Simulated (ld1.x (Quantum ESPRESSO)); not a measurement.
# Pseudopotential generation for Se: TM, PBEsol

Do these settings give a usable potential? It is generated, then checked for transferability, scattering, ghosts and hardness.

Program: ld1.x (Quantum ESPRESSO) 7.5. Reference atom: PBEsol, scalar-relativistic, spherical and spin-unpolarised. All values are calculated.

## 1. Starting point

The settings as typed:

- element: selenium (Se, Z = 34)
- type: norm-conserving Troullier–Martins (Kleinman–Bylander form)
- frozen core: [Ne] 3s2
- valence charge: 22
- reference configuration: 3p6 3d10 4s2 4p4
- partial waves: 4s (bound): rc 1.30 bohr; 3p (bound): rc 0.60 bohr; 3d (bound): rc 0.65 bohr
- occupied shells without a wave: 4p
- local potential: all-electron potential smoothed inside 0.85 bohr (lloc = -1)
- core correction: not asked for

The nodes and maxima of the atom's own shells, from an earlier all-electron run, set the scale for the radii.

All-electron outer shells of the reference configuration (PBEsol, scalar-relativistic, ld1.x):

| shell | level (eV) | outermost node (bohr) | outermost maximum (bohr) |
| --- | --- | --- | --- |
| 2p | -1412.93 | – | 0.13 |
| 3s | -213.09 | 0.24 | 0.50 |
| 3p | -152.76 | 0.21 | 0.50 |
| 3d | -53.12 | – | 0.45 |
| 4s | -17.29 | 0.70 | 1.51 |
| 4p | -6.51 | 0.74 | 1.80 |

## 2. Generation

Se.in

```
 &input
   title='Se', zed=34., rel=1, dft='PBESOL', iswitch=3,
   config='[Ar] 3d10 4s2 4p4',
   nld=3, rlderiv=1.40, eminld=-13.0, emaxld=5.0, deld=0.04
 /
 &inputp
   pseudotype=2, tm=.true., lloc=-1, rcloc=0.85,
   nlcc=.false.,
   file_pseudopw='Se.UPF', file_wfcaegen='ae.wfc', file_wfcncgen='nc.wfc', file_beta='beta', file_chi='chi'
 /
3
4S  1  0   2.00   0.00  1.30  1.30  0.0
3P  2  1   6.00   0.00  0.60  0.60  0.0
3D  3  2  10.00   0.00  0.65  0.65  0.0
 &test
   configts(1)='3p6 3d10 4s2 4p4'
 /
```

On the command line:

```sh
$ ld1.x < Se.in > Se.out
```

Output in Se.out (without the banner and most projector matrices):

```text
     Program LD1 v.7.5
     --------------------------- All-electron run ----------------------------

     Se
     scalar relativistic calculation

     atomic number is 34.00
     dft =PBESOL   lsd =0 sic =0 latt =0  beta=0.20 tr2=1.0E-14
     Exchange-correlation= PBESOL
                           (   1   4  10   8   0   0   0)
     mesh =1211 r(mesh) =  99.34906 a.u. xmin = -7.00 dx = 0.01250
     1 Ry =  13.60569312 eV, c = 137.03599908

     n l     nl                  e(Ry)          e(Ha)          e(eV)
     1 0     1S 1( 2.00)      -918.3905      -459.1953    -12495.3394
     2 0     2S 1( 2.00)      -118.0358       -59.0179     -1605.9587
     2 1     2P 1( 6.00)      -103.8487       -51.9243     -1412.9329
     3 0     3S 1( 2.00)       -15.6618        -7.8309      -213.0903
     3 1     3P 1( 6.00)       -11.2273        -5.6137      -152.7552
     3 2     3D 1(10.00)        -3.9042        -1.9521       -53.1197
     4 0     4S 1( 2.00)        -1.2709        -0.6355       -17.2916
     4 1     4P 1( 4.00)        -0.4785        -0.2392        -6.5101

     final scf error:  7.0E-15 reached in  37 iterations

     Etot =   -4856.606378 Ry,   -2428.303189 Ha,  -66077.495998 eV

     Ekin =    4955.356302 Ry,    2477.678151 Ha,   67421.057163 eV
     Encl =  -11711.959396 Ry,   -5855.979698 Ha, -159349.325415 eV
     Eh   =    2072.227662 Ry,    1036.113831 Ha,   28194.093646 eV
     Exc  =    -172.230946 Ry,     -86.115473 Ha,   -2343.321391 eV

     normalization and overlap integrals

     s(1S/1S) =  1.000000  <r> =   0.0441  <r2> =    0.0026  r(max) =   0.0287
     s(2S/2S) =  1.000000  <r> =   0.1961  <r2> =    0.0453  r(max) =   0.1651
     s(2P/2P) =  1.000000  <r> =   0.1712  <r2> =    0.0359  r(max) =   0.1318
     s(3S/3S) =  1.000000  <r> =   0.5745  <r2> =    0.3801  r(max) =   0.5021
     s(3P/3P) =  1.000000  <r> =   0.5899  <r2> =    0.4084  r(max) =   0.5021
     s(3D/3D) =  1.000000  <r> =   0.6308  <r2> =    0.4982  r(max) =   0.4544
     s(4S/4S) =  1.000000  <r> =   1.7946  <r2> =    3.7050  r(max) =   1.5085
     s(4P/4P) =  1.000000  <r> =   2.2971  <r2> =    6.2421  r(max) =   1.7970

     ------------------------ End of All-electron run ------------------------

     --------------------- Generating NC pseudopotential ---------------------

      Generating local potential from pseudized AE potential:
      Matching radius rcloc =   0.8500

      Local pseudo, rcloc= 0.860 Estimated cut-off energy=    33.18 Ry

      Wfc   4S  rcut= 1.315  Using Troullier-Martins method

      Wfc   3P  rcut= 0.606  Using Troullier-Martins method

      Wfc   3D  rcut= 0.653  Using Troullier-Martins method

     ------------------- End of pseudopotential generation -------------------

     [... the all-electron block is printed once more ...]


     Computing logarithmic derivative in   1.40834
     Message from routine run_pseudo:
     Warning: convergence not achieved
     Computing logarithmic derivative in   1.40834
     Computing the partial wave expansion
     R is outside the sphere for l=    0 j= 0.00
     R is outside the sphere for l=    1 j= 0.00
     R is outside the sphere for l=    2 j= 0.00

     ---------------------- Testing the pseudopotential ----------------------

     Se
     scalar relativistic calculation

     atomic number is 34.00   valence charge is 22.00
     dft =PBESOL   lsd =0 sic =0 latt =0  beta=0.20 tr2=1.0E-14
     mesh =1211 r(mesh) =  99.34906 xmin = -7.00 dx = 0.01250

     n l     nl             e AE (Ry)        e PS (Ry)    De AE-PS (Ry)
     2 1     3P   1( 6.00)      -11.22730      -11.22786        0.00056
     3 2     3D   1(10.00)       -3.90422       -3.90425        0.00003
     1 0     4S   1( 2.00)       -1.27091       -1.27092        0.00000
     3 1     4P   1( 4.00)       -0.47848       -0.47948        0.00099

     eps = 9.2E-13  iter =201

     Etot =   -4856.606378 Ry,   -2428.303189 Ha,  -66077.495998 eV
     Etotps =  -595.546227 Ry,    -297.773113 Ha,   -8102.819203 eV

     Ekin =     464.117984 Ry,     232.058992 Ha,    6314.646865 eV
     Encl =   -1348.260033 Ry,    -674.130016 Ha,  -18344.012255 eV
     Ehrt =     499.947303 Ry,     249.973651 Ha,    6802.129581 eV
     Ecxc =     -48.912824 Ry,     -24.456412 Ha,    -665.492877 eV
     Epseu=    -162.438657 Ry,     -81.219328 Ha,   -2210.090518 eV

     ---------------------- End of pseudopotential test ----------------------
```

It took 4 s on 1 thread, shared host. This counts the later configuration tests of the new file too.

All-electron and pseudo partial waves u(r) = r·R(r), from the program's wave files:

```tsv
r (bohr)	3d AE	3d PS
0.065	0.0839	0.0296
0.130	0.3581	0.2047
0.195	0.6818	0.5409
0.260	0.9507	0.9121
0.325	1.1307	1.1738
0.390	1.2249	1.2811
0.455	1.2504	1.2809
0.520	1.2272	1.2349
0.585	1.1726	1.1730
0.650	1.0994	1.0994
0.715	1.0167	1.0167
0.780	0.9307	0.9307
0.845	0.8453	0.8453
0.910	0.7632	0.7632
0.975	0.6858	0.6858
1.040	0.6139	0.6139
1.105	0.5480	0.5480
1.170	0.4880	0.4880
1.235	0.4337	0.4337
1.300	0.3849	0.3849
1.365	0.3412	0.3412
1.430	0.3021	0.3021
1.495	0.2672	0.2672
1.560	0.2361	0.2361
1.625	0.2085	0.2085
1.690	0.1840	0.1840
```

## 3. Transferability test

Se.test.in

```
 &input
   title='Se', zed=34., rel=1, dft='PBESOL', iswitch=2,
   config='[Ar] 3d10 4s2 4p4'
 /
 &test
   file_pseudo='Se.UPF', nconf=8,
   configts(1)='3p6 3d10 4s2 4p4',
   configts(2)='3p6 3d10 4s2 4p3',
   configts(3)='3p6 3d10 4s2 4p2',
   configts(4)='3p6 3d10 4s2 4p1',
   configts(5)='3p5 3d10 4s2 4p4',
   configts(6)='3p6 3d10 4s2 4p0',
   configts(7)='3p6 3d10 4s2 4p4.3',
   configts(8)='3p6 3d10 4s0 4p6'
 /
```

On the command line:

```sh
$ ld1.x < Se.test.in > Se.test.out
```

Se.test.out, the pseudopotential blocks, each with the warnings that came before it:

```text
     Warning: convergence not achieved
     ---------------------- Testing the pseudopotential ----------------------

     Se
     scalar relativistic calculation

     atomic number is 34.00   valence charge is 22.00
     dft =PBESOL   lsd =0 sic =0 latt =0  beta=0.20 tr2=1.0E-14
     mesh =1211 r(mesh) =  99.34906 xmin = -7.00 dx = 0.01250

     n l     nl             e AE (Ry)        e PS (Ry)    De AE-PS (Ry)
     2 1     3P   1( 6.00)      -11.22730      -11.22786        0.00056
     3 2     3D   1(10.00)       -3.90422       -3.90425        0.00003
     1 0     4S   1( 2.00)       -1.27091       -1.27092        0.00000
     3 1     4P   1( 4.00)       -0.47848       -0.47948        0.00099

     eps = 3.6E-13  iter =201

     Etot =   -4856.606378 Ry,   -2428.303189 Ha,  -66077.495998 eV
     Etotps =  -595.546227 Ry,    -297.773113 Ha,   -8102.819203 eV

     Ekin =     464.117984 Ry,     232.058992 Ha,    6314.646865 eV
     Encl =   -1348.260033 Ry,    -674.130016 Ha,  -18344.012255 eV
     Ehrt =     499.947303 Ry,     249.973651 Ha,    6802.129581 eV
     Ecxc =     -48.912824 Ry,     -24.456412 Ha,    -665.492877 eV
     Epseu=    -162.438657 Ry,     -81.219328 Ha,   -2210.090518 eV

     ---------------------- End of pseudopotential test ----------------------

     Warning: convergence not achieved
     ---------------------- Testing the pseudopotential ----------------------

     Se
     scalar relativistic calculation

     atomic number is 34.00   valence charge is 22.00
     dft =PBESOL   lsd =0 sic =0 latt =0  beta=0.20 tr2=1.0E-14
     mesh =1211 r(mesh) =  99.34906 xmin = -7.00 dx = 0.01250

     n l     nl             e AE (Ry)        e PS (Ry)    De AE-PS (Ry)
     2 1     3P   1( 6.00)      -11.99967      -12.00242        0.00275
     3 2     3D   1(10.00)       -4.67523       -4.67774        0.00251
     1 0     4S   1( 2.00)       -1.97535       -1.97561        0.00026
     3 1     4P   1( 3.00)       -1.13318       -1.13479        0.00161

     eps = 1.6E-12  iter =201

     Etot =   -4855.808946 Ry,   -2427.904473 Ha,  -66066.646386 eV
     Etotps =  -594.747367 Ry,    -297.373684 Ha,   -8091.950163 eV
     dEtot_ae =       0.797432 Ry
     dEtot_ps =       0.798860 Ry,   Delta E=      -0.001428 Ry

     Ekin =     463.464771 Ry,     231.732385 Ha,    6305.759447 eV
     Encl =   -1331.153025 Ry,    -665.576513 Ha,  -18111.259560 eV
     Ehrt =     483.685218 Ry,     241.842609 Ha,    6580.872650 eV
     Ecxc =     -48.324001 Ry,     -24.162001 Ha,    -657.481534 eV
     Epseu=    -162.420330 Ry,     -81.210165 Ha,   -2209.841166 eV

     ---------------------- End of pseudopotential test ----------------------

     Warning: convergence not achieved
     ---------------------- Testing the pseudopotential ----------------------

     Se
     scalar relativistic calculation

     atomic number is 34.00   valence charge is 22.00
     dft =PBESOL   lsd =0 sic =0 latt =0  beta=0.20 tr2=1.0E-14
     mesh =1211 r(mesh) =  99.34906 xmin = -7.00 dx = 0.01250

     n l     nl             e AE (Ry)        e PS (Ry)    De AE-PS (Ry)
     2 1     3P   1( 6.00)      -12.90001      -12.90532        0.00531  !
     3 2     3D   1(10.00)       -5.57281       -5.57840        0.00559  !
     1 0     4S   1( 2.00)       -2.76859       -2.76888        0.00029
     3 1     4P   1( 2.00)       -1.87353       -1.87575        0.00222

     eps = 2.6E-11  iter =201

     Etot =   -4854.311980 Ry,   -2427.155990 Ha,  -66046.279128 eV
     Etotps =  -593.248254 Ry,    -296.624127 Ha,   -8071.553694 eV
     dEtot_ae =       2.294398 Ry
     dEtot_ps =       2.297973 Ry,   Delta E=      -0.003575 Ry

     Ekin =     462.445344 Ry,     231.222672 Ha,    6291.889433 eV
     Encl =   -1311.173626 Ry,    -655.586813 Ha,  -17839.425992 eV
     Ehrt =     465.612372 Ry,     232.806186 Ha,    6334.979045 eV
     Ecxc =     -47.641414 Ry,     -23.820707 Ha,    -648.194456 eV
     Epseu=    -162.490930 Ry,     -81.245465 Ha,   -2210.801724 eV

     ---------------------- End of pseudopotential test ----------------------

     Warning: convergence not achieved
     ---------------------- Testing the pseudopotential ----------------------

     Se
     scalar relativistic calculation

     atomic number is 34.00   valence charge is 22.00
     dft =PBESOL   lsd =0 sic =0 latt =0  beta=0.20 tr2=1.0E-14
     mesh =1211 r(mesh) =  99.34906 xmin = -7.00 dx = 0.01250

     n l     nl             e AE (Ry)        e PS (Ry)    De AE-PS (Ry)
     2 1     3P   1( 6.00)      -13.90639      -13.91448        0.00809  !
     3 2     3D   1(10.00)       -6.57481       -6.58399        0.00918  !
     1 0     4S   1( 2.00)       -3.62854       -3.62860        0.00006
     3 1     4P   1( 1.00)       -2.67908       -2.68187        0.00279

     eps = 1.3E-11  iter =201

     Etot =   -4852.040763 Ry,   -2426.020381 Ha,  -66015.377641 eV
     Etotps =  -590.974165 Ry,    -295.487082 Ha,   -8040.613127 eV
     dEtot_ae =       4.565615 Ry
     dEtot_ps =       4.572062 Ry,   Delta E=      -0.006447 Ry

     Ekin =     461.061618 Ry,     230.530809 Ha,    6273.062887 eV
     Encl =   -1288.800644 Ry,    -644.400322 Ha,  -17535.026065 eV
     Ehrt =     446.340917 Ry,     223.170458 Ha,    6072.777540 eV
     Ecxc =     -46.901566 Ry,     -23.450783 Ha,    -638.128320 eV
     Epseu=    -162.674488 Ry,     -81.337244 Ha,   -2213.299169 eV

     ---------------------- End of pseudopotential test ----------------------

     Warning: convergence not achieved
     ---------------------- Testing the pseudopotential ----------------------

     Se
     scalar relativistic calculation

     atomic number is 34.00   valence charge is 22.00
     dft =PBESOL   lsd =0 sic =0 latt =0  beta=0.20 tr2=1.0E-14
     mesh =1211 r(mesh) =  99.34906 xmin = -7.00 dx = 0.01250

     n l     nl             e AE (Ry)        e PS (Ry)    De AE-PS (Ry)
     2 1     3P   1( 5.00)      -12.94500      -12.95540        0.01039  !
     3 2     3D   1(10.00)       -5.57970       -5.59908        0.01937  !
     1 0     4S   1( 2.00)       -2.18074       -2.16502       -0.01572  !
     3 1     4P   1( 4.00)       -1.27027       -1.27360        0.00332

     eps = 1.3E-10  iter =201

     Etot =   -4844.543658 Ry,   -2422.271829 Ha,  -65913.374330 eV
     Etotps =  -583.472851 Ry,    -291.736426 Ha,   -7938.552557 eV
     dEtot_ae =      12.062720 Ry
     dEtot_ps =      12.073376 Ry,   Delta E=      -0.010656 Ry

     Ekin =     469.154262 Ry,     234.577131 Ha,    6383.168918 eV
     Encl =   -1305.949076 Ry,    -652.974538 Ha,  -17768.342358 eV
     Ehrt =     467.930289 Ry,     233.965145 Ha,    6366.515917 eV
     Ecxc =     -46.961094 Ry,     -23.480547 Ha,    -638.938235 eV
     Epseu=    -167.647233 Ry,     -83.823616 Ha,   -2280.956799 eV

     ---------------------- End of pseudopotential test ----------------------

     Warning: convergence not achieved
     ---------------------- Testing the pseudopotential ----------------------

     Se
     scalar relativistic calculation

     atomic number is 34.00   valence charge is 22.00
     dft =PBESOL   lsd =0 sic =0 latt =0  beta=0.20 tr2=1.0E-14
     mesh =1211 r(mesh) =  99.34906 xmin = -7.00 dx = 0.01250

     n l     nl             e AE (Ry)        e PS (Ry)    De AE-PS (Ry)
     2 1     3P   1( 6.00)      -15.00517      -15.01608        0.01091  !
     3 2     3D   1(10.00)       -7.66741       -7.68053        0.01312  !
     1 0     4S   1( 2.00)       -4.53837       -4.53777       -0.00060
     3 1     4P   1( 0.00)       -3.53334       -3.53643        0.00309

     eps = 3.8E-12  iter =201

     Etot =   -4848.938396 Ry,   -2424.469198 Ha,  -65973.167787 eV
     Etotps =  -587.868328 Ry,    -293.934164 Ha,   -7998.356063 eV
     dEtot_ae =       7.667982 Ry
     dEtot_ps =       7.677899 Ry,   Delta E=      -0.009917 Ry

     Ekin =     459.311179 Ry,     229.655589 Ha,    6249.246947 eV
     Encl =   -1264.331147 Ry,    -632.165574 Ha,  -17202.101596 eV
     Ehrt =     426.276008 Ry,     213.138004 Ha,    5799.780547 eV
     Ecxc =     -46.137370 Ry,     -23.068685 Ha,    -627.730898 eV
     Epseu=    -162.986997 Ry,     -81.493498 Ha,   -2217.551063 eV

     ---------------------- End of pseudopotential test ----------------------

     Warning: convergence not achieved
     ---------------------- Testing the pseudopotential ----------------------

     Se
     scalar relativistic calculation

     atomic number is 34.00   valence charge is 22.00
     dft =PBESOL   lsd =0 sic =0 latt =0  beta=0.20 tr2=1.0E-14
     mesh =1211 r(mesh) =  99.34906 xmin = -7.00 dx = 0.01250

     n l     nl             e AE (Ry)        e PS (Ry)    De AE-PS (Ry)
     2 1     3P   1( 6.00)      -11.02621      -11.02620       -0.00000
     3 2     3D   1(10.00)       -3.70330       -3.70272       -0.00058
     1 0     4S   1( 2.00)       -1.08238       -1.08226       -0.00012
     3 1     4P   1( 4.30)       -0.30363       -0.30443        0.00081

     eps = 3.3E-12  iter =201

     Etot =   -4856.723386 Ry,   -2428.361693 Ha,  -66079.087967 eV
     Etotps =  -595.663522 Ry,    -297.831761 Ha,   -8104.415090 eV
     dEtot_ae =      -0.117008 Ry
     dEtot_ps =      -0.117296 Ry,   Delta E=       0.000288 Ry

     Ekin =     464.240258 Ry,     232.120129 Ha,    6316.310487 eV
     Encl =   -1352.707818 Ry,    -676.353909 Ha,  -18404.527456 eV
     Ehrt =     504.323243 Ry,     252.161622 Ha,    6861.667285 eV
     Ecxc =     -49.063547 Ry,     -24.531773 Ha,    -667.543561 eV
     Epseu=    -162.455659 Ry,     -81.227830 Ha,   -2210.321846 eV

     ---------------------- End of pseudopotential test ----------------------

     ---------------------- Testing the pseudopotential ----------------------

     Se
     scalar relativistic calculation

     atomic number is 34.00   valence charge is 22.00
     dft =PBESOL   lsd =0 sic =0 latt =0  beta=0.20 tr2=1.0E-14
     mesh =1211 r(mesh) =  99.34906 xmin = -7.00 dx = 0.01250

     n l     nl             e AE (Ry)        e PS (Ry)    De AE-PS (Ry)
     2 1     3P   1( 6.00)      -11.46096      -11.43154       -0.02942  !
     3 2     3D   1(10.00)       -4.13259       -4.10167       -0.03092  !
     1 0     4S   1( 0.00)       -1.38847       -1.39013        0.00166
     3 1     4P   1( 6.00)       -0.56610       -0.56683        0.00074

     eps = 3.3E-15  iter = 28

     Etot =   -4854.990904 Ry,   -2427.495452 Ha,  -66055.516356 eV
     Etotps =  -593.930862 Ry,    -296.965431 Ha,   -8080.841044 eV
     dEtot_ae =       1.615474 Ry
     dEtot_ps =       1.615365 Ry,   Delta E=       0.000109 Ry

     Ekin =     468.275635 Ry,     234.137817 Ha,    6371.214582 eV
     Encl =   -1344.333255 Ry,    -672.166627 Ha,  -18290.585720 eV
     Ehrt =     496.146216 Ry,     248.073108 Ha,    6750.413153 eV
     Ecxc =     -48.785793 Ry,     -24.392896 Ha,    -663.764527 eV
     Epseu=    -165.233665 Ry,     -82.616832 Ha,   -2248.118533 eV

     ---------------------- End of pseudopotential test ----------------------
```

The tests as a table, with energies relative to 3p6 3d10 4s2 4p4. A star marks tests that logged a warning.

```csv
valence configuration,charge,ΔE all-electron (eV),error AE − PS (meV)
3p6 3d10 4s2 4p3 *,+1,10.850,-19
3p6 3d10 4s2 4p2 *,+2,31.217,-49
3p6 3d10 4s2 4p1 *,+3,62.118,-88
3p5 3d10 4s2 4p4 *,+1,164.122,-145
3p6 3d10 4s2 4p0 *,+4,104.328,-135
3p6 3d10 4s2 4p4.3 *,-0.3,-1.592,+3.9
3p6 3d10 4s0 4p6,0,21.980,+1.5
```

## 4. Does it scatter like the atom?

Taken from the files of the generation run. The phase is arctan(r·u′/u) with u = r·R, unwrapped, with energies in Ry. A pole is an energy at which the radial function vanishes at the test radius. The pseudo phase is shifted by a multiple of π to meet the all-electron one at the reference energy. Levels narrower than the energy grid can be missing from the poles. The last column is the largest difference on the grid between −1 and +1 Ry.

```tsv
channel	radius (bohr)	reference (Ry)	poles AE	poles PS	window around the reference with phases within 0.05 rad (Ry)	largest difference near zero (rad)
s	1.41	-1.27	none	none	the whole range	0.016
p	1.41	-11.23	-11.02	-11.02	the whole range	0.006
d	1.41	-3.90	-3.47	-3.47	below 3.8	0.005
```

Phases (rad) along the scan:

```tsv
E (Ry)	s AE	s PS	d AE	d PS
-13.00	1.364	1.391	1.368	1.368
-12.04	1.347	1.348	1.359	1.359
-11.08	1.331	1.328	1.349	1.349
-10.12	1.314	1.309	1.336	1.336
-9.16	1.293	1.288	1.321	1.321
-8.20	1.269	1.264	1.301	1.301
-7.24	1.239	1.233	1.274	1.274
-6.28	1.201	1.195	1.229	1.229
-5.32	1.149	1.143	1.129	1.129
-4.36	1.075	1.069	0.389	0.390
-3.40	0.962	0.957	-1.596	-1.596
-2.44	0.771	0.769	-1.765	-1.764
-1.48	0.426	0.426	-1.841	-1.840
-0.52	-0.141	-0.144	-1.906	-1.904
0.44	-0.701	-0.713	-1.980	-1.976
1.40	-1.037	-1.056	-2.080	-2.073
2.36	-1.222	-1.245	-2.236	-2.220
3.32	-1.334	-1.361	-2.510	-2.476
4.28	-1.409	-1.440	-3.008	-2.937
```

## 5. Plane-wave convergence, by spherical Bessel functions

A separate test, outside the generator: the pseudo-atom's Hamiltonian at the reference potential is diagonalised in spherical Bessel functions j_l(qr) that vanish at 20 bohr, with q² up to the cutoff.

Even at 400 Ry an occupied level stays 11 mRy from its reference, so no cutoffs are read. Ghost test: ghost state, bound below the all-electron valence or empty levels of the same l: s at -183.0 eV.

## 6. Outcome

| quantity | value |
| --- | --- |
| cutoffs | not determined |
| bound ghosts | s at -183.01 eV |
| largest miss of a reference level | 13 meV (4p) |
| largest test error (AE − PS) | -145 meV, for 3p5 3d10 4s2 4p4 (one of 7 tests with a warning) |
| largest phase difference near zero energy, channels read | 0.016 rad |

What this shows: It has a bound ghost (s), a state that the atom doesn't have, and that rules the file out. The worst unpolarised test, 3p5 3d10 4s2 4p4, is off by 145 meV on 164.1 eV; by total energies transferability rates as fair for so large an energy. That test lies far up in energy; among those under 40 eV, nearer to bonding, the largest error is 49 meV. Even at 400 Ry an occupied level stays 11 mRy from its reference, so no cutoffs are read. Near zero energy the phases of the channels with partial waves agree within 0.016 rad. These are tests on the free atom; a crystal test is still owed.
